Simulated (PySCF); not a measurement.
# C2H5F3OSi: core binding energies at several levels of theory, part 4 of 4

PySCF 2.14.0. Atoms count from 0.

**9. Core-electron binding energies: SCAN, X2C**

What the job is given:

```
{"job": {"kind": "xps", "basis": "def2-TZVP"}, "charge": 0, "multiplicity": 1}
C      2.169967    -0.051856    -0.036730
O      0.797946    -0.336252    -0.084701
Si    -0.393584     0.399444     0.788467
C     -2.035823    -0.380020     0.156047
F     -2.112896    -1.694746     0.397155
F     -2.207453    -0.203182    -1.159602
F     -3.077932     0.201188     0.776713
H      2.690840    -0.724385    -0.733517
H      2.384670     0.988771    -0.339876
H      2.590399    -0.213041     0.972317
H     -0.462330     1.867550     0.534796
H     -0.290572     0.124527     2.250323
```

Method: delta-SCF UKS SCAN, def2-TZVP on the ionised atom, pcseg-1 elsewhere, spin-free X2C.

Log:

```text
ground state, core basis on atom 0 (C), 144 functions
  cycle   1  E = -744.00592279  |g| = 9.34e-01
  cycle   2  E = -743.55732803  |g| = 1.82e+00
  cycle   3  E = -744.15589837  |g| = 1.55e-01
  cycle   4  E = -744.15897108  |g| = 9.98e-02
  cycle   5  E = -744.16068542  |g| = 1.22e-02
  cycle   6  E = -744.16071156  |g| = 3.98e-03
  cycle   7  E = -744.16071342  |g| = 2.16e-03
  cycle   8  E = -744.16071252  |g| = 3.09e-04
  E(ground) = -744.18981653 Eh
hole in C 1s of atom 0
  cycle   1  E = -732.85265977  |g| = 1.46e+00
  cycle   2  E = -730.73071687  |g| = 2.21e+00
  cycle   3  E = -733.09671224  |g| = 8.06e-01
  cycle   4  E = -733.31366552  |g| = 4.24e-01
  cycle   5  E = -733.37521002  |g| = 1.35e-01
  cycle   6  E = -733.38169566  |g| = 3.78e-02
  cycle   7  E = -733.38225306  |g| = 1.14e-02
  cycle   8  E = -733.38229682  |g| = 5.82e-03
  cycle   9  E = -733.38231311  |g| = 2.30e-03
  cycle  10  E = -733.38231764  |g| = 8.87e-04
  cycle  11  E = -733.38232013  |g| = 3.26e-04
  E(ion) = -733.41096307 Eh   <S^2> = 0.7702   hole on atom = 1.000   binding energy = 293.308 eV
ground state, core basis on atom 1 (O), 144 functions
  cycle   1  E = -744.18876030  |g| = 5.02e-02
  cycle   2  E = -744.18765037  |g| = 9.20e-02
  cycle   3  E = -744.18921667  |g| = 8.42e-03
  cycle   4  E = -744.18922747  |g| = 2.31e-03
  cycle   5  E = -744.18922998  |g| = 8.96e-04
  cycle   6  E = -744.18923072  |g| = 2.86e-04
  E(ground) = -744.21624304 Eh
hole in O 1s of atom 1
  cycle   1  E = -723.56858044  |g| = 2.14e+00
  cycle   2  E = -723.12731397  |g| = 1.97e+00
  cycle   3  E = -724.28275124  |g| = 4.93e-01
  cycle   4  E = -724.34939827  |g| = 2.23e-01
  cycle   5  E = -724.36394282  |g| = 8.29e-02
  cycle   6  E = -724.36615050  |g| = 1.18e-02
  cycle   7  E = -724.36620169  |g| = 4.53e-03
  cycle   8  E = -724.36620795  |g| = 2.27e-03
  cycle   9  E = -724.36621011  |g| = 7.48e-04
  cycle  10  E = -724.36621224  |g| = 1.65e-04
  E(ion) = -724.39456740 Eh   <S^2> = 0.7612   hole on atom = 1.000   binding energy = 539.375 eV
ground state, core basis on atom 2 (Si), 146 functions
  cycle   1  E = -744.19155184  |g| = 1.01e-01
  cycle   2  E = -744.18767620  |g| = 1.74e-01
  cycle   3  E = -744.19314246  |g| = 1.72e-02
  cycle   4  E = -744.19319118  |g| = 2.83e-03
  cycle   5  E = -744.19319374  |g| = 1.54e-03
  cycle   6  E = -744.19319474  |g| = 3.62e-04
  E(ground) = -744.18144938 Eh
hole in Si 1s of atom 2
  cycle   1  E = -675.20546514  |g| = 2.95e+00
  cycle   2  E = -675.23050890  |g| = 1.77e+00
  cycle   3  E = -675.80239110  |g| = 8.23e-01
  cycle   4  E = -676.09858009  |g| = 3.00e-01
  cycle   5  E = -676.12427449  |g| = 1.25e-01
  cycle   6  E = -676.13107036  |g| = 3.96e-02
  cycle   7  E = -676.13159763  |g| = 9.60e-03
  cycle   8  E = -676.13162650  |g| = 3.74e-03
  cycle   9  E = -676.13163237  |g| = 9.40e-04
  cycle  10  E = -676.13163323  |g| = 6.04e-04
  cycle  11  E = -676.13163240  |g| = 2.19e-04
  E(ion) = -676.12974358 Eh   <S^2> = 0.7521   hole on atom = 1.000   binding energy = 1851.781 eV
hole in Si 2p of atom 2
  cycle   1  E = -739.88185095  |g| = 1.18e+00
  cycle   2  E = -739.74383502  |g| = 1.06e+00
  cycle   3  E = -740.10988389  |g| = 4.39e-01
  cycle   4  E = -740.18254856  |g| = 1.36e-01
  cycle   5  E = -740.18880467  |g| = 5.14e-02
  cycle   6  E = -740.18976529  |g| = 2.13e-02
  cycle   7  E = -740.18992413  |g| = 4.79e-03
  cycle   8  E = -740.18993335  |g| = 1.19e-03
  cycle   9  E = -740.18993409  |g| = 6.06e-04
  cycle  10  E = -740.18993579  |g| = 1.64e-04
  E(ion) = -740.19198023 Eh   <S^2> = 0.7514   hole on atom = 1.003   binding energy = 108.559 eV
  2p3/2 = 108.323 eV   2p1/2 = 108.935 eV
ground state, core basis on atom 3 (C), 144 functions
  cycle   1  E = -744.17085055  |g| = 3.46e-02
  cycle   2  E = -744.17076706  |g| = 4.21e-02
  cycle   3  E = -744.17106580  |g| = 1.01e-02
  cycle   4  E = -744.17108322  |g| = 1.38e-03
  cycle   5  E = -744.17108297  |g| = 5.67e-04
  cycle   6  E = -744.17108404  |g| = 2.60e-04
  E(ground) = -744.19923936 Eh
hole in C 1s of atom 3
  cycle   1  E = -732.69905439  |g| = 1.47e+00
  cycle   2  E = -725.13393695  |g| = 3.28e+00
  cycle   3  E = -732.74665283  |g| = 1.01e+00
  cycle   4  E = -733.10340313  |g| = 5.46e-01
  cycle   5  E = -733.20880319  |g| = 1.97e-01
  cycle   6  E = -733.21925093  |g| = 1.05e-01
  cycle   7  E = -733.22310816  |g| = 3.61e-02
  cycle   8  E = -733.22351511  |g| = 1.01e-02
  cycle   9  E = -733.22356458  |g| = 1.88e-03
  cycle  10  E = -733.22356540  |g| = 8.95e-04
  cycle  11  E = -733.22356750  |g| = 5.80e-04
  cycle  12  E = -733.22356740  |g| = 2.63e-04
  E(ion) = -733.25482552 Eh   <S^2> = 0.7689   hole on atom = 1.000   binding energy = 297.813 eV
ground state, core basis on atom 4 (F), 144 functions
  cycle   1  E = -744.19838358  |g| = 6.10e-02
  cycle   2  E = -744.19755300  |g| = 9.33e-02
  cycle   3  E = -744.19875512  |g| = 1.30e-02
  cycle   4  E = -744.19877925  |g| = 3.47e-03
  cycle   5  E = -744.19878148  |g| = 6.15e-04
  cycle   6  E = -744.19878130  |g| = 3.27e-04
  E(ground) = -744.23002822 Eh
hole in F 1s of atom 4
  cycle   1  E = -717.81163863  |g| = 2.46e+00
  cycle   2  E = -716.10971509  |g| = 2.37e+00
  cycle   3  E = -717.93894043  |g| = 1.22e+00
  cycle   4  E = -718.62618543  |g| = 3.60e-01
  cycle   5  E = -718.65426720  |g| = 2.10e-01
  cycle   6  E = -718.66896910  |g| = 6.66e-02
  cycle   7  E = -718.67049915  |g| = 2.54e-02
  cycle   8  E = -718.67069258  |g| = 6.69e-03
  cycle   9  E = -718.67070863  |g| = 1.69e-03
  cycle  10  E = -718.67071032  |g| = 7.19e-04
  cycle  11  E = -718.67070921  |g| = 3.29e-04
  E(ion) = -718.70930347 Eh   <S^2> = 0.7565   hole on atom = 1.000   binding energy = 694.454 eV
```

Run time: 37 s. Hardware: 1 thread of Arm Neoverse V1, shared host; peak memory 0.61 GiB.

The holes in one table. −ε is the ground-state orbital energy:

```tsv
hole	stands for	environment	ΔSCF (eV; 2p as the shell's mean)	−ε (eV)	⟨S²⟩
C1s on C0	C0	methyl carbon bonded to O	293.31	275.3	0.770
O1s on O1	O1	oxygen bonded to C, Si	539.38	517.1	0.761
Si1s on Si2	Si2	silicon bonded to C, O, 2 H	1851.78	1795.5	0.752
Si2p on Si2	Si2	silicon bonded to C, O, 2 H	108.53	97.4	0.751
C1s on C3	C3	CF3 carbon	297.81	279.8	0.769
F1s on F4	F4, F5, F6	fluorine of a CF3 group	694.45	667.7	0.757
```

Each hole run stands for the others of its class of like atoms.

With the spin-orbit splitting: Si2 2p3/2 108.32, 2p1/2 108.94 eV. The table gives each 2p level as the mean over the whole 2p shell (two parts 2p3/2, one part 2p1/2), which differs a little from the single hole in the log.

**10. Core holes by ΔSCF: SCAN, non-relativistic**

The job, as its differences from that of step 9:

```diff
@@ -1,2 +1,2 @@
-{"job": {"kind": "xps", "basis": "def2-TZVP"}, "charge": 0, "multiplicity": 1}
+{"job": {"kind": "xps", "x2c": false}, "charge": 0, "multiplicity": 1}
 C      2.169967    -0.051856    -0.036730
```

With the program's defaults for keys left out, this is: delta-SCF UKS SCAN, pcX-2 on the ionised atom, pcseg-1 elsewhere, non-relativistic.

Log:

```text
ground state, core basis on atom 0 (C), 158 functions
  cycle   1  E = -743.12971743  |g| = 9.27e-01
  cycle   2  E = -742.69439656  |g| = 1.79e+00
  cycle   3  E = -743.27688156  |g| = 1.53e-01
  cycle   4  E = -743.27976204  |g| = 1.01e-01
  cycle   5  E = -743.28153077  |g| = 1.24e-02
  cycle   6  E = -743.28155683  |g| = 3.87e-03
  cycle   7  E = -743.28155621  |g| = 2.19e-03
  cycle   8  E = -743.28155739  |g| = 2.59e-04
  E(ground) = -743.31038233 Eh
hole in C 1s of atom 0
  cycle   1  E = -731.97491061  |g| = 1.49e+00
  cycle   2  E = -729.76283972  |g| = 2.39e+00
  cycle   3  E = -732.26956542  |g| = 7.63e-01
  cycle   4  E = -732.45419588  |g| = 4.25e-01
  cycle   5  E = -732.51360566  |g| = 1.35e-01
  cycle   6  E = -732.51980516  |g| = 3.67e-02
  cycle   7  E = -732.52028966  |g| = 1.30e-02
  cycle   8  E = -732.52034082  |g| = 7.52e-03
  cycle   9  E = -732.52036020  |g| = 2.19e-03
  cycle  10  E = -732.52036570  |g| = 1.02e-03
  cycle  11  E = -732.52036705  |g| = 3.13e-04
  E(ion) = -732.54899785 Eh   <S^2> = 0.7716   hole on atom = 1.000   binding energy = 292.832 eV
ground state, core basis on atom 1 (O), 158 functions
  cycle   1  E = -743.31181978  |g| = 6.38e-02
  cycle   2  E = -743.31107192  |g| = 7.70e-02
  cycle   3  E = -743.31204737  |g| = 2.65e-02
  cycle   4  E = -743.31216195  |g| = 5.15e-03
  cycle   5  E = -743.31216741  |g| = 1.27e-03
  cycle   6  E = -743.31216732  |g| = 3.20e-04
  E(ground) = -743.33896022 Eh
hole in O 1s of atom 1
  cycle   1  E = -722.70627089  |g| = 2.22e+00
  cycle   2  E = -722.22622261  |g| = 2.22e+00
  cycle   3  E = -723.47477806  |g| = 4.21e-01
  cycle   4  E = -723.51069792  |g| = 2.31e-01
  cycle   5  E = -723.52685851  |g| = 7.75e-02
  cycle   6  E = -723.52871832  |g| = 1.42e-02
  cycle   7  E = -723.52879116  |g| = 5.50e-03
  cycle   8  E = -723.52880398  |g| = 2.15e-03
  cycle   9  E = -723.52880269  |g| = 9.51e-04
  cycle  10  E = -723.52880289  |g| = 1.71e-04
  E(ion) = -723.55649476 Eh   <S^2> = 0.7619   hole on atom = 1.000   binding energy = 538.308 eV
ground state, core basis on atom 2 (Si), 169 functions
  cycle   1  E = -743.32302776  |g| = 7.93e-02
  cycle   2  E = -743.32053534  |g| = 1.39e-01
  cycle   3  E = -743.32406501  |g| = 1.03e-02
  cycle   4  E = -743.32408761  |g| = 4.09e-03
  cycle   5  E = -743.32408795  |g| = 1.78e-03
  cycle   6  E = -743.32409020  |g| = 3.50e-04
  E(ground) = -743.31298431 Eh
hole in Si 1s of atom 2
  cycle   1  E = -674.52387839  |g| = 4.32e+00
  cycle   2  E = -674.56152277  |g| = 2.18e+00
  cycle   3  E = -675.14103827  |g| = 9.49e-01
  cycle   4  E = -675.49279459  |g| = 4.47e-01
  cycle   5  E = -675.55283592  |g| = 1.62e-01
  cycle   6  E = -675.56385175  |g| = 5.34e-02
  cycle   7  E = -675.56461798  |g| = 2.37e-02
  cycle   8  E = -675.56479583  |g| = 6.90e-03
  cycle   9  E = -675.56481661  |g| = 1.72e-03
  cycle  10  E = -675.56481849  |g| = 9.55e-04
  cycle  11  E = -675.56481768  |g| = 2.31e-04
  E(ion) = -675.56244508 Eh   <S^2> = 0.7524   hole on atom = 1.000   binding energy = 1843.586 eV
hole in Si 2p of atom 2
  cycle   1  E = -739.01783001  |g| = 1.23e+00
  cycle   2  E = -738.87732409  |g| = 1.14e+00
  cycle   3  E = -739.25957970  |g| = 4.22e-01
  cycle   4  E = -739.32389687  |g| = 1.50e-01
  cycle   5  E = -739.33090101  |g| = 5.84e-02
  cycle   6  E = -739.33218318  |g| = 2.35e-02
  cycle   7  E = -739.33236282  |g| = 6.69e-03
  cycle   8  E = -739.33237762  |g| = 2.25e-03
  cycle   9  E = -739.33237991  |g| = 6.26e-04
  cycle  10  E = -739.33237974  |g| = 2.46e-04
  E(ion) = -739.33468542 Eh   <S^2> = 0.7519   hole on atom = 1.003   binding energy = 108.255 eV
  2p3/2 = 108.079 eV   2p1/2 = 108.697 eV
ground state, core basis on atom 3 (C), 158 functions
  cycle   1  E = -743.29326949  |g| = 5.18e-02
  cycle   2  E = -743.29313728  |g| = 4.57e-02
  cycle   3  E = -743.29342932  |g| = 2.35e-02
  cycle   4  E = -743.29352024  |g| = 3.95e-03
  cycle   5  E = -743.29352442  |g| = 1.95e-03
  cycle   6  E = -743.29352462  |g| = 2.77e-04
  E(ground) = -743.32154852 Eh
hole in C 1s of atom 3
  cycle   1  E = -731.82150155  |g| = 1.50e+00
  cycle   2  E = -724.11026524  |g| = 3.54e+00
  cycle   3  E = -731.95642917  |g| = 9.43e-01
  cycle   4  E = -732.24899302  |g| = 5.48e-01
  cycle   5  E = -732.34947480  |g| = 1.75e-01
  cycle   6  E = -732.35764904  |g| = 8.72e-02
  cycle   7  E = -732.36031721  |g| = 2.91e-02
  cycle   8  E = -732.36056778  |g| = 1.02e-02
  cycle   9  E = -732.36061233  |g| = 2.30e-03
  cycle  10  E = -732.36061443  |g| = 1.38e-03
  cycle  11  E = -732.36061637  |g| = 6.97e-04
  cycle  12  E = -732.36061823  |g| = 1.83e-04
  E(ion) = -732.39189983 Eh   <S^2> = 0.7704   hole on atom = 1.000   binding energy = 297.411 eV
ground state, core basis on atom 4 (F), 158 functions
  cycle   1  E = -743.32063852  |g| = 6.53e-02
  cycle   2  E = -743.32021044  |g| = 6.74e-02
  cycle   3  E = -743.32072870  |g| = 2.91e-02
  cycle   4  E = -743.32084317  |g| = 2.48e-03
  cycle   5  E = -743.32084310  |g| = 1.14e-03
  cycle   6  E = -743.32084450  |g| = 1.88e-04
  E(ground) = -743.35241919 Eh
hole in F 1s of atom 4
  cycle   1  E = -716.95914570  |g| = 2.57e+00
  cycle   2  E = -715.23033986  |g| = 2.62e+00
  cycle   3  E = -717.17867362  |g| = 1.17e+00
  cycle   4  E = -717.79549661  |g| = 3.80e-01
  cycle   5  E = -717.82693111  |g| = 2.06e-01
  cycle   6  E = -717.84143446  |g| = 5.87e-02
  cycle   7  E = -717.84257063  |g| = 2.48e-02
  cycle   8  E = -717.84276201  |g| = 5.76e-03
  cycle   9  E = -717.84277253  |g| = 1.69e-03
  cycle  10  E = -717.84277490  |g| = 6.99e-04
  cycle  11  E = -717.84277466  |g| = 3.47e-04
  E(ion) = -717.88142814 Eh   <S^2> = 0.7572   hole on atom = 1.000   binding energy = 693.101 eV
```

Run time: 39 s. Hardware: 1 thread of Arm Neoverse V1, shared host; peak memory 0.69 GiB.

The holes in one table. −ε is the ground-state orbital energy:

```tsv
hole	stands for	environment	ΔSCF (eV; 2p as the shell's mean)	−ε (eV)	⟨S²⟩
C1s on C0	C0	methyl carbon bonded to O	292.83	275.4	0.772
O1s on O1	O1	oxygen bonded to C, Si	538.31	516.8	0.762
Si1s on Si2	Si2	silicon bonded to C, O, 2 H	1843.59	1790.3	0.752
Si2p on Si2	Si2	silicon bonded to C, O, 2 H	108.29	97.3	0.752
C1s on C3	C3	CF3 carbon	297.41	279.8	0.770
F1s on F4	F4, F5, F6	fluorine of a CF3 group	693.10	667.0	0.757
```

Each hole run stands for the others of its class of like atoms.

With the spin-orbit splitting: Si2 2p3/2 108.08, 2p1/2 108.70 eV. The table gives each 2p level as the mean over the whole 2p shell (two parts 2p3/2, one part 2p1/2), which differs a little from the single hole in the log.

**11. Summary of results**

What follows sums up all 4 parts.

| quantity | value |
| --- | --- |
| point group | C1 |
| rotational constants (main isotopes) | 4.25, 1.20, 1.15 GHz |
| C1s binding energies, SCAN/pcX-2 | C3 297.50, C0 292.93 eV |
| O1s binding energies, SCAN/pcX-2 | O1 538.69 eV |
| Si1s binding energies, SCAN/pcX-2 | Si2 1847.93 eV |
| Si2p binding energies, SCAN/pcX-2 | Si2 108.24 eV |
| F1s binding energies, SCAN/pcX-2 | F4 693.74 eV |
| C1s binding energies, B3LYP/pcX-2 | C3 297.56, C0 293.00 eV |
| O1s binding energies, B3LYP/pcX-2 | O1 538.44 eV |
| Si1s binding energies, B3LYP/pcX-2 | Si2 1846.65 eV |
| Si2p binding energies, B3LYP/pcX-2 | Si2 108.28 eV |
| F1s binding energies, B3LYP/pcX-2 | F4 693.42 eV |
| C1s binding energies, PBE0/pcX-2 | C3 297.02, C0 292.40 eV |
| O1s binding energies, PBE0/pcX-2 | O1 537.97 eV |
| Si1s binding energies, PBE0/pcX-2 | Si2 1845.78 eV |
| Si2p binding energies, PBE0/pcX-2 | Si2 107.93 eV |
| F1s binding energies, PBE0/pcX-2 | F4 692.85 eV |
| C1s binding energies, PBE/pcX-2 | C3 296.25, C0 291.92 eV |
| O1s binding energies, PBE/pcX-2 | O1 537.66 eV |
| Si1s binding energies, PBE/pcX-2 | Si2 1844.46 eV |
| Si2p binding energies, PBE/pcX-2 | Si2 107.45 eV |
| F1s binding energies, PBE/pcX-2 | F4 692.49 eV |
| C1s binding energies, HF/pcX-2 | C3 298.09, C0 293.02 eV |
| O1s binding energies, HF/pcX-2 | O1 537.99 eV |
| Si1s binding energies, HF/pcX-2 | Si2 1849.21 eV |
| Si2p binding energies, HF/pcX-2 | Si2 108.04 eV |
| F1s binding energies, HF/pcX-2 | F4 693.08 eV |
| C1s binding energies, SCAN/pcX-1 | C3 297.53, C0 292.94 eV |
| O1s binding energies, SCAN/pcX-1 | O1 538.79 eV |
| Si1s binding energies, SCAN/pcX-1 | Si2 1848.04 eV |
| Si2p binding energies, SCAN/pcX-1 | Si2 108.50 eV |
| F1s binding energies, SCAN/pcX-1 | F4 693.92 eV |
| C1s binding energies, SCAN/def2-TZVP | C3 297.81, C0 293.31 eV |
| O1s binding energies, SCAN/def2-TZVP | O1 539.38 eV |
| Si1s binding energies, SCAN/def2-TZVP | Si2 1851.78 eV |
| Si2p binding energies, SCAN/def2-TZVP | Si2 108.53 eV |
| F1s binding energies, SCAN/def2-TZVP | F4 694.45 eV |
| C1s binding energies, SCAN/pcX-2, non-relativistic | C3 297.41, C0 292.83 eV |
| O1s binding energies, SCAN/pcX-2, non-relativistic | O1 538.31 eV |
| Si1s binding energies, SCAN/pcX-2, non-relativistic | Si2 1843.59 eV |
| Si2p binding energies, SCAN/pcX-2, non-relativistic | Si2 108.29 eV |
| F1s binding energies, SCAN/pcX-2, non-relativistic | F4 693.10 eV |

**Reading.** Single values in the summary come from the first sound run of each kind (SCAN/pcX-2), which need not be the best level. The start of the PBE0/def2-SVP relaxation was shaken at random by about 0.01 Å, so part of the energy gained, and of the first lengths quoted, undoes that. The optimisation took 11 steps and gained 0.198 eV; among the close pairs (by a distance rule), Si2–C3 changed most, from 1.884 to 1.925 Å. At SCAN/pcX-2: C3 (CF3 carbon) binds its C1s electron 4.57 eV more tightly than C0 (methyl carbon bonded to O). At B3LYP/pcX-2: The C1s levels kept as sound span 4.55 eV, from C0 (methyl carbon bonded to O) up to C3 (CF3 carbon). At PBE0/pcX-2: The C1s levels kept as sound span 4.62 eV, from C0 (methyl carbon bonded to O) up to C3 (CF3 carbon). At PBE/pcX-2: The C1s levels kept as sound span 4.33 eV, from C0 (methyl carbon bonded to O) up to C3 (CF3 carbon). At HF/pcX-2: C3 (CF3 carbon) binds its C1s electron 5.08 eV more tightly than C0 (methyl carbon bonded to O). At SCAN/pcX-1: C3 (CF3 carbon) binds its C1s electron 4.58 eV more tightly than C0 (methyl carbon bonded to O). At SCAN/def2-TZVP: The C1s levels kept as sound span 4.51 eV, from C0 (methyl carbon bonded to O) up to C3 (CF3 carbon). At SCAN/pcX-2, non-relativistic: The C1s levels kept as sound span 4.58 eV, from C0 (methyl carbon bonded to O) up to C3 (CF3 carbon).
